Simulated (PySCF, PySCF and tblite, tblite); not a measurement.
# C9H8: conformers and averaged spectra

Aim: find the conformers of C9H8 (`C#CC1=CCC[C@@H]1C#C`), weigh them, and average their properties.

Computed with tblite 0.8.0 (tight binding) and PySCF 2.14.0 (DFT, with response routines of our own); each step states its level. Atoms count from 0 throughout.

### 1 The starting structure

17 atoms, charge 0, multiplicity 1; geometry from: MMFF94s geometry.

Bonds of the start (Å): C0–C1 1.21, C0–H9 1.05, C1–C2 1.40, C2–C3 1.34, C2–C6 1.51, C3–C4 1.49, C3–H10 1.08, C4–C5 1.53, C4–H11 1.10, C4–H12 1.09, C5–C6 1.54, C5–H13 1.10, C5–H14 1.10, C6–C7 1.47, C6–H15 1.11, C7–C8 1.20, C8–H16 1.07.

### 2 GFN2-xTB relaxation, conformer 1

The job: settings as JSON, then the geometry in Å.

```
{"job": {"xc": "GFN2-xTB", "basis": "xTB", "kind": "relax"}, "charge": 0, "multiplicity": 1}
C      3.265400     0.023900     0.947200
C      2.109100    -0.145400     0.616400
C      0.773400    -0.359600     0.250400
C      0.352000    -1.406100    -0.472900
C     -1.121000    -1.374300    -0.693600
C     -1.600300    -0.320800     0.301200
C     -0.372500     0.561500     0.607200
C     -0.348900     1.784100    -0.209800
C     -0.336600     2.774400    -0.881200
H      4.267100     0.183800     1.235000
H      0.993200    -2.196900    -0.846700
H     -1.335300    -1.076100    -1.730800
H     -1.596100    -2.339300    -0.497600
H     -1.912100    -0.828500     1.221300
H     -2.462900     0.247300    -0.070100
H     -0.359400     0.819000     1.687800
H     -0.322100     3.665000    -1.473600
```

On the command line:

```
OMP_NUM_THREADS=1 python ens_run.py task.json out
```

The driver reads the study from task.json and runs its stages one after another.

Standard output:

```text
step      E/eV     max force
  0    -631.01720    1.487
  1    -630.98811    3.428
  2    -631.04944    0.303
  3    -631.05396    0.578
  4    -631.05998    0.491
  5    -631.06656    0.242
  6    -631.06859    0.125
  7    -631.06996    0.134
  8    -631.07145    0.096
  9    -631.07236    0.069
 10    -631.07296    0.056
 11    -631.07341    0.068
 12    -631.07394    0.070
 13    -631.07457    0.082
 14    -631.07519    0.064
 15    -631.07573    0.051
 16    -631.07624    0.053
 17    -631.07682    0.061
 18    -631.07747    0.072
 19    -631.07811    0.066
 20    -631.07869    0.069
 21    -631.07926    0.068
 22    -631.07993    0.077
 23    -631.08062    0.062
 24    -631.08110    0.046
 25    -631.08134    0.033
 26    -631.08134    0.033
 27    -631.08144    0.029
 28    -631.08154    0.186
 29    -631.08172    0.070
 30    -631.08178    0.034
 31    -631.08185    0.037
 32    -631.08189    0.115
 33    -631.08198    0.036
 34    -631.08202    0.029
 35    -631.08207    0.032
 36    -631.08213    0.032
 37    -631.08221    0.033
 38    -631.08231    0.031
 39    -631.08240    0.029
 40    -631.08250    0.032
 41    -631.08261    0.033
 42    -631.08272    0.033
 43    -631.08283    0.025
 44    -631.08291    0.024
 45    -631.08299    0.023
 46    -631.08307    0.031
 47    -631.08314    0.028
 48    -631.08319    0.015
 49    -631.08322    0.013
 50    -631.08324    0.017
 51    -631.08327    0.017
 52    -631.08329    0.013
 53    -631.08331    0.011
 54    -631.08333    0.010
 55    -631.08334    0.010
 56    -631.08335    0.012
 57    -631.08337    0.013
 58    -631.08338    0.012
 59    -631.08341    0.014
 60    -631.08343    0.013
 61    -631.08345    0.014
 62    -631.08347    0.012
 63    -631.08348    0.012
 64    -631.08350    0.013
 65    -631.08351    0.008
 66    -631.08352    0.005
 67    -631.08353    0.005
 68    -631.08353    0.006
 69    -631.08354    0.006
 70    -631.08354    0.004
 71    -631.08354    0.004
```

The energy fell by 0.066 eV, and the atoms moved 0.09 Å (root mean square).

GFN2-xTB relaxation, conformer 2:

The job: settings as JSON, then the geometry in Å.

```
{"job": {"xc": "GFN2-xTB", "basis": "xTB", "kind": "relax"}, "charge": 0, "multiplicity": 1}
C      3.195600     0.790700    -0.631400
C      2.092100     0.324600    -0.471500
C      0.818000    -0.241200    -0.258000
C      0.508900    -1.497900    -0.579900
C     -0.890200    -1.855100    -0.183800
C     -1.521800    -0.493800     0.109600
C     -0.350000     0.473800     0.380600
C     -0.597600     1.802000    -0.195800
C     -0.806200     2.879600    -0.670100
H      4.148500     1.214800    -0.778100
H      1.195800    -2.216500    -1.011500
H     -1.420900    -2.360800    -1.004100
H     -0.898200    -2.502400     0.699500
H     -2.196400    -0.550900     0.964200
H     -2.121300    -0.161200    -0.746900
H     -0.174900     0.557800     1.475400
H     -0.988200     3.848500    -1.089300
```

Standard output:

```text
step      E/eV     max force
  0    -631.01280    0.817
  1    -631.01081    2.312
  2    -631.04608    0.308
  3    -631.05232    0.446
  4    -631.05608    0.889
  5    -631.06139    0.223
  6    -631.06266    0.129
  7    -631.06369    0.091
  8    -631.06511    0.121
  9    -631.06574    0.075
 10    -631.06608    0.038
 11    -631.06608    0.038
 12    -631.06621    0.039
 13    -631.06654    0.172
 14    -631.06668    0.167
 15    -631.06691    0.060
 16    -631.06715    0.046
 17    -631.06756    0.181
 18    -631.06788    0.237
 19    -631.06842    0.123
 20    -631.06934    0.100
 21    -631.06999    0.142
 22    -631.07082    0.121
 23    -631.07140    0.074
 24    -631.07195    0.051
 25    -631.07232    0.056
 26    -631.07256    0.058
 27    -631.07276    0.033
 28    -631.07291    0.031
 29    -631.07301    0.028
 30    -631.07310    0.026
 31    -631.07318    0.020
 32    -631.07326    0.019
 33    -631.07333    0.028
 34    -631.07338    0.025
 35    -631.07343    0.015
 36    -631.07348    0.018
 37    -631.07355    0.028
 38    -631.07364    0.038
 39    -631.07374    0.044
 40    -631.07385    0.035
 41    -631.07397    0.024
 42    -631.07407    0.032
 43    -631.07417    0.035
 44    -631.07427    0.026
 45    -631.07437    0.030
 46    -631.07445    0.023
 47    -631.07449    0.013
 48    -631.07451    0.010
 49    -631.07452    0.010
 50    -631.07454    0.010
 51    -631.07454    0.008
 52    -631.07455    0.005
 53    -631.07455    0.005
 54    -631.07455    0.005
 55    -631.07456    0.005
 56    -631.07456    0.004
```

Relaxing gained 0.062 eV and moved the atoms by 0.08 Å on average (rms).

### 3 Shieldings, conformer 1: PBE0/pcSseg-1

The job: settings as JSON, then the geometry in Å.

```
{"job": {"xc": "PBE0", "basis": "pcSseg-1", "kind": "nmr", "pop": true}, "charge": 0, "multiplicity": 1}
C      3.219612     0.139537     0.955323
C      2.102774    -0.127979     0.602242
C      0.776730    -0.407078     0.232424
C      0.330942    -1.425912    -0.501195
C     -1.151647    -1.375097    -0.696921
C     -1.614932    -0.323719     0.323480
C     -0.359748     0.519332     0.634997
C     -0.302227     1.726927    -0.168288
C     -0.253661     2.699123    -0.864250
H      4.202715     0.360039     1.246471
H      0.940790    -2.200138    -0.933998
H     -1.379617    -1.064185    -1.721363
H     -1.622477    -2.346338    -0.535054
H     -1.951751    -0.817142     1.236444
H     -2.429454     0.292766    -0.054020
H     -0.301363     0.799321     1.692080
H     -0.213685     3.562574    -1.458282
```

Standard output:

```text
coarse grid: 14736 points
cycle   1  E = -347.0299768001  dE =  1.492e+00  |g| = 4.624e-01  |ddm| = 4.209e+00
cycle   2  E = -347.0456604979  dE = -1.568e-02  |g| = 3.992e-01  |ddm| = 1.213e+00
cycle   3  E = -347.0861922252  dE = -4.053e-02  |g| = 6.192e-02  |ddm| = 5.037e-01
cycle   4  E = -347.0864019658  dE = -2.097e-04  |g| = 5.433e-02  |ddm| = 9.724e-02
cycle   5  E = -347.0871167127  dE = -7.147e-04  |g| = 1.137e-02  |ddm| = 5.435e-02
cycle   6  E = -347.0871430820  dE = -2.637e-05  |g| = 3.905e-03  |ddm| = 1.283e-02
cycle   7  E = -347.0871464954  dE = -3.413e-06  |g| = 1.699e-03  |ddm| = 4.481e-03
final grid: 143848 points
cycle   8  E = -347.1454235668  dE = -4.113e-05  |g| = 7.334e-03  |ddm| = 6.723e-02
cycle   9  E = -347.1454145705  dE =  8.996e-06  |g| = 9.666e-03  |ddm| = 2.006e-02
cycle  10  E = -347.1454364324  dE = -2.186e-05  |g| = 2.327e-03  |ddm| = 1.168e-02
cycle  11  E = -347.1454377617  dE = -1.329e-06  |g| = 3.853e-04  |ddm| = 2.086e-03
cycle  12  E = -347.1454377953  dE = -3.357e-08  |g| = 1.092e-04  |ddm| = 5.496e-04
cycle  13  E = -347.1454377982  dE = -2.917e-09  |g| = 2.074e-05  |ddm| = 1.543e-04
cycle  14  E = -347.1454377983  dE = -5.139e-11  |g| = 1.468e-05  |ddm| = 3.497e-05
converged SCF energy = -347.1454377983

GIAO shielding tensors (ppm)
atom      isotropic    diamagn.    paramagn.     s11        s22        s33       span
  0 C       96.075     259.633    -163.558     35.647     48.651    203.928    168.281
  1 C      102.734     243.103    -140.369      2.326      5.386    300.491    298.165
  2 C       54.832     261.145    -206.313    -45.811     78.273    132.033    177.845
  3 C       36.756     248.308    -211.552    -75.743     48.924    137.088    212.831
  4 C      150.245     246.703     -96.458    126.402    152.167    172.166     45.764
  5 C      150.782     246.079     -95.298    123.176    155.612    173.557     50.382
  6 C      143.902     237.962     -94.060    120.949    147.206    163.551     42.602
  7 C       96.570     264.629    -168.060     -9.107      0.911    297.905    307.012
  8 C      109.845     257.824    -147.980     41.216     45.337    242.981    201.765
  9 H       28.907      34.039      -5.132     24.801     25.130     36.791     11.991
 10 H       25.307      30.910      -5.602     23.671     24.165     28.086      4.414
 11 H       28.734      28.225       0.509     25.145     26.573     34.485      9.340
 12 H       29.209      27.987       1.222     24.774     26.975     35.877     11.104
 13 H       29.472      29.249       0.223     24.389     27.920     36.106     11.718
 14 H       29.545      28.594       0.951     25.486     28.296     34.852      9.366
 15 H       28.252      27.408       0.843     24.974     26.747     33.033      8.059
 16 H       30.083      34.438      -4.355     24.993     25.162     40.094     15.101
```

It took 42 s on 1 thread of Arm Neoverse V1, shared host; peak memory 0.77 GiB.

Key values: HOMO -6.83 eV, LUMO -0.75 eV; dipole 1.11 D.

Orbitals, density, ELF and potential are computed afterwards from the orbital file.

Frontier orbitals at PBE0/pcSseg-1, with the share of their density that lies nearest to each atom:

```
orbital  energy (eV)                                   lies on
   HOMO        -6.83  C0, C3 about 25 % each; C2 19 %; C1 11 %
   LUMO        -0.75  C3 28 %; C0, C2 about 18 % each; C1 10 %
```

ELF in a plane through or near 6 of the atoms.

Ten even steps from ' ' (0.00) to '@' (1.00):
```
                                                        
                                                        
                                                        
                                                        
                                                        
                ++**::    ....        ....              
              ##@@@@%%  ::====..  ..--====..            
              ##@@@@%%==****%%++--++##%%**##@@@@==      
              ..==**++++==**%%::%%::..**--@@@@@@%%      
                  ++@@%%::--**::%%====%%++%%@@@@**      
                --****++++==##++::==**##**==--..        
              ++@@@@%%..::%%%%==..    ::--..            
              --%%%%--  ==::++**++..                    
                      --**%%%%%%##==..                  
                      ==**######**==..                  
                      ::--++++==--..                    
                          ......                        
                                                        
                                                        
                                                        
```
The map spans 13.8 Å across and 12.5 Å up, centred on the molecule. Atoms in the plane (x, y in Å): C0 (3.3, 0.8), C1 (2.1, 0.7), C2 (0.7, 0.6), C7 (0.2, -1.8), H9 (4.3, 0.9), H12 (-2.3, 1.8).

log10 of the density (e/Å³) in the same plane.

Ten even steps from '0' (-4.0) to '9' (1.5):
```
0000000000000000000000000000
0000000000000000000000000000
0000000000000000000000000000
0000000000000000000000000000
0000000011112221100000000000
0000001234333443323332210000
0000002455555554444444321000
0000012457766666666666543100
0000012456776777777797754200
0000002346776678777776653100
0000002356766676656655432000
0000002456656776544433210000
0000001345556797543221100000
0000000123346777643100000000
0000000002345676543100000000
0000000001234555432000000000
0000000000123444321000000000
0000000000001222100000000000
0000000000000000000000000000
0000000000000000000000000000
```
The map spans 13.8 Å across and 12.5 Å up, centred on the molecule. Atoms in the plane (x, y in Å): C0 (3.3, 0.8), C1 (2.1, 0.7), C2 (0.7, 0.6), C7 (0.2, -1.8), H9 (4.3, 0.9), H12 (-2.3, 1.8).

On the surface of density 0.002 e/bohr³ the electrostatic potential runs from -1.09 V near C8 to 1.35 V near H9.

### 4 Shieldings, conformer 2: PBE0/pcSseg-1

The job: settings as JSON, then the geometry in Å.

```
{"job": {"xc": "PBE0", "basis": "pcSseg-1", "kind": "nmr", "pop": false}, "charge": 0, "multiplicity": 1}
C      3.120475     0.900231    -0.608427
C      2.067504     0.338276    -0.471745
C      0.823490    -0.286837    -0.281690
C      0.490311    -1.540085    -0.585898
C     -0.916370    -1.864921    -0.194061
C     -1.531296    -0.494221     0.131363
C     -0.333418     0.451188     0.373367
C     -0.540141     1.769004    -0.190456
C     -0.714873     2.843153    -0.687841
H      4.044984     1.377886    -0.738787
H      1.143404    -2.269594    -1.033362
H     -1.455776    -2.383111    -0.988967
H     -0.915054    -2.521471     0.682450
H     -2.197795    -0.529518     0.991645
H     -2.102333    -0.130851    -0.724696
H     -0.123210     0.561722     1.445658
H     -0.866901     3.791180    -1.109721
```

Standard output:

```text
coarse grid: 14736 points
cycle   1  E = -347.0300420063  dE =  1.490e+00  |g| = 4.620e-01  |ddm| = 4.230e+00
cycle   2  E = -347.0465632429  dE = -1.652e-02  |g| = 3.946e-01  |ddm| = 1.213e+00
cycle   3  E = -347.0861729811  dE = -3.961e-02  |g| = 6.275e-02  |ddm| = 5.056e-01
cycle   4  E = -347.0863335530  dE = -1.606e-04  |g| = 5.703e-02  |ddm| = 9.838e-02
cycle   5  E = -347.0871236076  dE = -7.901e-04  |g| = 1.068e-02  |ddm| = 5.581e-02
cycle   6  E = -347.0871464970  dE = -2.289e-05  |g| = 3.868e-03  |ddm| = 1.211e-02
cycle   7  E = -347.0871496396  dE = -3.143e-06  |g| = 1.729e-03  |ddm| = 4.299e-03
final grid: 143848 points
cycle   8  E = -347.1451888593  dE = -4.145e-05  |g| = 7.405e-03  |ddm| = 7.035e-02
cycle   9  E = -347.1451780449  dE =  1.081e-05  |g| = 1.006e-02  |ddm| = 2.015e-02
cycle  10  E = -347.1452018806  dE = -2.384e-05  |g| = 2.506e-03  |ddm| = 1.187e-02
cycle  11  E = -347.1452034269  dE = -1.546e-06  |g| = 3.729e-04  |ddm| = 2.248e-03
cycle  12  E = -347.1452034575  dE = -3.054e-08  |g| = 1.145e-04  |ddm| = 6.603e-04
cycle  13  E = -347.1452034606  dE = -3.100e-09  |g| = 3.162e-05  |ddm| = 1.709e-04
cycle  14  E = -347.1452034607  dE = -1.256e-10  |g| = 2.210e-05  |ddm| = 5.207e-05
converged SCF energy = -347.1452034607

GIAO shielding tensors (ppm)
atom      isotropic    diamagn.    paramagn.     s11        s22        s33       span
  0 C       95.597     259.821    -164.224     33.524     48.350    204.917    171.392
  1 C      103.331     242.690    -139.359      4.374      5.785    299.835    295.462
  2 C       54.638     262.020    -207.383    -44.368     81.117    127.163    171.531
  3 C       37.401     247.752    -210.352    -74.809     51.259    135.753    210.562
  4 C      149.618     247.999     -98.381    126.401    152.768    169.684     43.282
  5 C      151.169     245.273     -94.103    119.745    157.504    176.259     56.514
  6 C      144.259     239.048     -94.789    117.372    150.260    165.145     47.773
  7 C       96.397     262.419    -166.022    -10.659      2.648    297.201    307.860
  8 C      109.727     257.636    -147.909     38.331     45.786    245.064    206.733
  9 H       28.916      34.151      -5.235     24.681     25.212     36.857     12.175
 10 H       25.326      30.998      -5.672     23.469     24.191     28.318      4.849
 11 H       29.109      28.093       1.016     24.770     26.902     35.657     10.887
 12 H       29.072      28.139       0.932     24.913     26.811     35.491     10.578
 13 H       29.276      28.509       0.767     24.985     27.876     34.968      9.983
 14 H       29.597      29.046       0.552     24.383     29.755     34.654     10.271
 15 H       28.067      26.806       1.261     25.015     26.624     32.562      7.547
 16 H       30.058      34.360      -4.302     24.766     25.262     40.146     15.379
```

Wall time 33 s (1 thread of Arm Neoverse V1, shared host); peak memory 0.8 GiB.

This run: HOMO -6.83 eV, LUMO -0.73 eV; dipole 1.19 D.

### 5 Averages: properties at PBE0/pcSseg-1

The job: settings as JSON, then the geometry in Å.

```
{"job": {"study": "conf", "smiles": "C#CC1=CCC[C@@H]1C#C", "search": {"seed": 5944, "n_embed": 60, "ff_keep": 14, "window": 3.0, "nmax": 10, "temps": [220, 260, 298.15, 340, 380], "t_ref": 298.15, "order": 0.0005}, "level": {"nmr": {"xc": "PBE0", "basis": "pcSseg-1"}}, "kind": "conf"}, "charge": 0, "multiplicity": 1}
C      3.219612     0.139537     0.955323
C      2.102774    -0.127979     0.602242
C      0.776730    -0.407078     0.232424
C      0.330942    -1.425912    -0.501195
C     -1.151647    -1.375097    -0.696921
C     -1.614932    -0.323719     0.323480
C     -0.359748     0.519332     0.634997
C     -0.302227     1.726927    -0.168288
C     -0.253661     2.699123    -0.864250
H      4.202715     0.360039     1.246471
H      0.940790    -2.200138    -0.933998
H     -1.379617    -1.064185    -1.721363
H     -1.622477    -2.346338    -0.535054
H     -1.951751    -0.817142     1.236444
H     -2.429454     0.292766    -0.054020
H     -0.301363     0.799321     1.692080
H     -0.213685     3.562574    -1.458282
```

Standard output:

```text
conformer  sym    E(xTB)   E(DFT)   G(298.15 K)  weight  dipole/D
    1     C1      0.000    0.000    0.000   0.5510    1.113
    2     C1      0.207    0.208    0.121   0.4490    1.193

mean shielding (ppm) by class
class atoms           220 K      260 K   298.15 K      340 K      380 K
  0 C  0              95.87     95.865     95.861     95.857     95.854
  1 C  1             102.99    102.997    103.002    103.007     103.01
  2 C  2             54.749     54.746     54.745     54.743     54.742
  3 C  3             37.032      37.04     37.046     37.051     37.054
  4 C  4            149.976    149.969    149.963    149.959    149.955
  5 C  5            150.948    150.952    150.956    150.959    150.961
  6 C  6            144.055    144.059    144.062    144.065    144.067
  7 C  7             96.496     96.493     96.492     96.491      96.49
  8 C  8            109.794    109.793    109.792    109.791     109.79
  9 H  9             28.911     28.911     28.911     28.911     28.911
 10 H  10            25.315     25.316     25.316     25.316     25.316
 11 H  11            28.895     28.899     28.903     28.905     28.907
 12 H  12             29.15     29.148     29.147     29.146     29.145
 13 H  13            29.388     29.385     29.384     29.382     29.381
 14 H  14            29.567     29.568     29.568     29.569     29.569
 15 H  15            28.172      28.17     28.169     28.167     28.166
 16 H  16            30.072     30.072     30.072     30.072     30.071
```

The search (ETKDG and KDG, MMFF94s, GFN2-xTB) embedded 60 structures, kept 2 distinct ones after the force field and 2 after xTB; 2 were carried on (window 3.0 kcal/mol at the search's own energies). Energies: PBE0/pcSseg-1 with D3(BJ).

The conformers at 298 K:

```
no.  group  mirror pair  ΔE xTB  ΔE DFT    ΔG  weight (%)  μ (D)     A, B, C (GHz)
  1     C1           no    0.00    0.00  0.00        55.1   1.11  2.13, 1.61, 1.05
  2     C1           no    0.21    0.21  0.12        44.9   1.19  2.07, 1.71, 0.99
```

Energies in kcal/mol. ΔG holds xTB vibrations and rotation, symmetry numbers and mirror pairs.

Weights (%) by temperature:

```
no.  220 K  260 K  298 K  340 K  380 K
  1   57.2   56.0   55.1   54.4   53.8
  2   42.8   44.0   44.9   45.6   46.2
```

Other ways of weighting, at the same temperature:

```
                                  scheme    1    2  mean μ (D)
                         DFT free energy   55   45        1.15
            DFT energy, symmetry counted   59   41        1.15
                        DFT energy alone   59   41        1.15
            xTB energy, symmetry counted   59   41        1.15
                         xTB free energy   55   45        1.15
                   lowest conformer only  100    0        1.11
                           equal weights   50   50        1.15
conformers found from three starts alone    0  100        1.19
```

Shifts against references run at the same level (13C TMS 186.9, 1H TMS 31.72 ppm of shielding), by class of atoms, at 298 K:

```
atoms                           environment  no. 1  no. 2  average
   C3                             alkene CH  150.2  149.5    149.9
   C2       fully substituted alkene carbon  132.1  132.3    132.2
   C0                terminal alkyne carbon   90.9   91.3     91.1
   C7                         alkyne carbon   90.4   90.5     90.4
   C1                         alkyne carbon   84.2   83.6     83.9
   C8                terminal alkyne carbon   77.1   77.2     77.1
   C6                        allylic sp3 CH   43.0   42.7     42.9
   C4                       allylic sp3 CH2   36.7   37.3     37.0
   C5                     sp3 CH2 in a ring   36.1   35.8     36.0
  H10              hydrogen on an alkene CH   6.41   6.39     6.40
  H15         hydrogen on an allylic sp3 CH   3.46   3.65     3.55
  H11        hydrogen on an allylic sp3 CH2   2.98   2.61     2.81
   H9  hydrogen on a terminal alkyne carbon   2.81   2.80     2.81
  H12        hydrogen on an allylic sp3 CH2   2.51   2.64     2.57
  H13      hydrogen on an sp3 CH2 in a ring   2.24   2.44     2.33
  H14      hydrogen on an sp3 CH2 in a ring   2.17   2.12     2.15
  H16  hydrogen on a terminal alkyne carbon   1.63   1.66     1.64
```

Effective distances for nuclear Overhauser effects, ⟨r⁻⁶⟩^(−1/6) over all pairs of two classes (Å): H11···H12 1.76; H13···H14 1.77; H12···H13 2.37; H13···H15 2.37; H11···H14 2.38; H10···H12 2.64; H10···H11 2.65; H12···H14 2.88.

[end of part 1 of 2]
